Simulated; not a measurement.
# Ti4C: a trial structure relaxed

The task: take a trial cell of Ti4C to zero force and stress.

Program: an electronic-structure code. Level of theory: DFT PBE, scalar-relativistic, plane waves, PAW. These are calculated values, not measurements.

## (1) The starting structure

Symmetry: P4/mmm, No. 123, tetragonal system. The conventional cell has a = 3.393 Å, b = 3.393 Å, c = 4.269 Å, α = 90.00°, β = 90.00°, γ = 90.00°. Ti (site symmetry mmm) has 4 Ti at 1.70 Å as nearest neighbours. Ti (site symmetry 4/mmm) is surrounded by 4 Ti at 1.70 Å. Around Ti (site symmetry 4/mmm) lie 4 Ti at 1.70 Å and 2 C at 2.13 Å. C (site symmetry 4/mmm) is surrounded by 2 Ti at 2.13 Å.

Structure file:

```cif
data_structure
_symmetry_space_group_name_H-M 'P4/mmm'
_symmetry_Int_Tables_number 123
_cell_length_a 3.3928
_cell_length_b 3.3928
_cell_length_c 4.2686
_cell_angle_alpha 90.000
_cell_angle_beta 90.000
_cell_angle_gamma 90.000
_cell_volume 49.14
loop_
_atom_site_label
_atom_site_type_symbol
_atom_site_symmetry_multiplicity
_atom_site_Wyckoff_symbol
_atom_site_fract_x
_atom_site_fract_y
_atom_site_fract_z
_atom_site_occupancy
Ti1 Ti 2 f 0.00000 0.50000 0.00000 1
Ti2 Ti 1 a 0.00000 0.00000 0.00000 1
Ti3 Ti 1 c 0.50000 0.50000 0.00000 1
C1 C 1 d 0.50000 0.50000 0.50000 1
```

Recipe of the guess: random cell by space group and Wyckoff sites (P4/mmm, No. 123). Its size is a rough estimate.

## (2) A first look at the guess

File input.yaml:

```yaml
crystal:
  lattice:
    - [3.39284641, 0.0, 0.0]
    - [0.0, 3.39284641, 0.0]
    - [0.0, 0.0, 4.26858746]
  atoms:
    - { symbol: Ti, position: [0.0, 0.5, 0.0] }
    - { symbol: Ti, position: [0.5, 0.0, 0.0] }
    - { symbol: Ti, position: [0.0, 0.0, 0.0] }
    - { symbol: Ti, position: [0.5, 0.5, 0.0] }
    - { symbol: C, position: [0.5, 0.5, 0.5] }
basis:
  ecutwfc: 420
kpoints:
  mp_grid: { grid: [6, 6, 4] }
hamiltonian:
  xc: pbe
scf:
  occupations: { method: gaussian, width: 0.1 }
  lower_state_search: "off"
output:
  forces: true
  stress: true
  eigenvalues: true
```

The run is started by

```sh
$ dft run input.yaml --threads 1 --pin off --max-ram 2560MiB --backend cpu --events-out ev --progress --plain --runs-dir out
```

The program printed, cut to the lines that bear on the results:

```text
[...]
SCF converged after 8 iterations
Free energy (F): -10207.146696 eV
[...]
E sigma→0 (E₀):  -10207.140820 eV
Entropy (-TS):   -0.011751 eV (-2.350 meV/atom)
Fermi energy:    19.780740 eV
[...]
--- Forces (eV/Å), atoms counted from 1 ---
  atom   1  Ti     0.00000000    -0.00000000     0.00000000
  atom   2  Ti     0.00000000     0.00000000     0.00000000
  atom   3  Ti    -0.00000000     0.00000000     0.00000000
  atom   4  Ti    -0.00000000    -0.00000000     0.00000000
  atom   5  C      0.00000000     0.00000000     0.00000000
[...]
--- Stress (GPa, compression-positive) ---
      406.543306       0.000000       0.000000
        0.000000     406.543306       0.000000
        0.000000       0.000000      -7.618809
  P = ⅓ Tr σ = 268.4893 GPa (2684.893 kbar)
--- Band table (eV; the first three rows and the last of 30) ---
[...]
```

Wall time 4 s (1 thread of Intel Xeon at 2.70GHz, shared host); peak memory 0.36 GiB.

Read-out: pressure 268.5 GPa, largest force 0.00 eV/Å, gap on this mesh none (metal). A cheap, loose relaxation comes first.

(Part 1 of 3 ends here.)
